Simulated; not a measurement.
**LaAu2Si2: a single-point run**

Wanted: a converged single-point run for LaAu2Si2, and a check of what comes out. The structure is shown as the input types it.

Program: an electronic-structure code. Level of theory: DFT PBE, scalar-relativistic, plane waves, PAW; settings changed (as first typed). These are calculated values, not measurements.

18 further runs of the same task are left out: 5 that didn't finish, 13 set aside as unsound or not needed.

## (1) The system as given

Symmetry: I4/mmm, No. 139, tetragonal system. The conventional cell has a = 4.388 Å, b = 4.388 Å, c = 10.305 Å, α = 90.00°, β = 90.00°, γ = 90.00°. Around La (site symmetry 4/mmm) lie 8 Si at 3.32 Å and 8 Au at 3.38 Å. Au (site symmetry -4m2) is surrounded by 4 Si at 2.60 Å. Si (site symmetry 4mm) is surrounded by 1 Si at 2.37 Å and 4 Au at 2.60 Å and 4 La at 3.32 Å.

Coordinates:

```
La Au Si
1.0
    -6.58205    2.19402   -5.15252
    -2.19402   -6.58205    5.15252
     2.19402    6.58205    5.15252
La Au Si
5 10 10
Direct
  0.40000 0.60000 0.80000
  0.00000 0.00000 0.00000
  0.80000 0.20000 0.60000
  0.60000 0.40000 0.20000
  0.20000 0.80000 0.40000
  0.70000 0.55000 0.65000
  0.30000 0.95000 0.85000
  0.10000 0.15000 0.45000
  0.90000 0.35000 0.05000
  0.50000 0.75000 0.25000
  0.30000 0.45000 0.35000
  0.90000 0.85000 0.55000
  0.70000 0.05000 0.15000
  0.50000 0.25000 0.75000
  0.10000 0.65000 0.95000
  0.60000 0.78490 0.58490
  0.20000 0.18490 0.78490
  0.00000 0.38490 0.38490
  0.80000 0.58490 0.98490
  0.40000 0.98490 0.18490
  0.60000 0.01510 0.81510
  0.20000 0.41510 0.01510
  0.00000 0.61510 0.61510
  0.80000 0.81510 0.21510
  0.40000 0.21510 0.41510
```

## (2) The run

input.yaml reads:

```yaml
crystal:
  lattice:
    - [-6.5820453323, 2.1940151108, -5.1525165088]
    - [-2.1940151108, -6.5820453323, 5.1525165088]
    - [2.1940151108, 6.5820453323, 5.1525165088]
  atoms:
    - { symbol: La, position: [0.4, 0.6, 0.8] }
    - { symbol: La, position: [0.0, 0.0, 0.0] }
    - { symbol: La, position: [0.8, 0.2, 0.6] }
    - { symbol: La, position: [0.6, 0.4, 0.2] }
    - { symbol: La, position: [0.2, 0.8, 0.4] }
    - { symbol: Au, position: [0.7, 0.55, 0.65] }
    - { symbol: Au, position: [0.3, 0.95, 0.85] }
    - { symbol: Au, position: [0.1, 0.15, 0.45] }
    - { symbol: Au, position: [0.9, 0.35, 0.05] }
    - { symbol: Au, position: [0.5, 0.75, 0.25] }
    - { symbol: Au, position: [0.3, 0.45, 0.35] }
    - { symbol: Au, position: [0.9, 0.85, 0.55] }
    - { symbol: Au, position: [0.7, 0.05, 0.15] }
    - { symbol: Au, position: [0.5, 0.25, 0.75] }
    - { symbol: Au, position: [0.1, 0.65, 0.95] }
    - { symbol: Si, position: [0.6, 0.7848978398, 0.5848978398] }
    - { symbol: Si, position: [0.2, 0.1848978398, 0.7848978398] }
    - { symbol: Si, position: [0.0, 0.3848978398, 0.3848978398] }
    - { symbol: Si, position: [0.8, 0.5848978398, 0.9848978398] }
    - { symbol: Si, position: [0.4, 0.9848978398, 0.1848978398] }
    - { symbol: Si, position: [0.6, 0.0151021602, 0.8151021602] }
    - { symbol: Si, position: [0.2, 0.4151021602, 0.0151021602] }
    - { symbol: Si, position: [1.0, 0.6151021602, 0.6151021602] }
    - { symbol: Si, position: [0.8, 0.8151021602, 0.2151021602] }
    - { symbol: Si, position: [0.4, 0.2151021602, 0.4151021602] }
basis:
  ecutwfc: 30
kpoints:
  mp_grid: { grid: [4, 4, 4] }
hamiltonian:
  xc: pbe
scf:
  occupations: { method: gaussian, width: 0.05 }
  max_iter: 100
output:
  forces: true
  eigenvalues: true
  stress: true
```

The run is started by

```bash
dft run input.yaml --threads 8 --pin off --max-ram 14336MiB --backend cpu --events-out ev --progress --plain --runs-dir out
```

What happens when this is run?

The program finished normally, with warnings (cutoff below recommended). It gives a pressure of -2314 GPa and a largest force of 51.9 eV/Å, which is large.

The suspect setting: basis.ecutwfc is 30. With so few plane waves the basis is incomplete by a wide margin. The potentials' recommended cutoff is 420 eV.

Run again and compare: set basis.ecutwfc to 420.

Cost: of two timed runs behind this (inputs of 25 atoms), the shorter took 1.2 s of wall time and the longer 19 s, on 8 threads of Arm Neoverse V1. For example: PBE single point, 19 s. The hosts were shared, so the times are rough. The program was a development build.
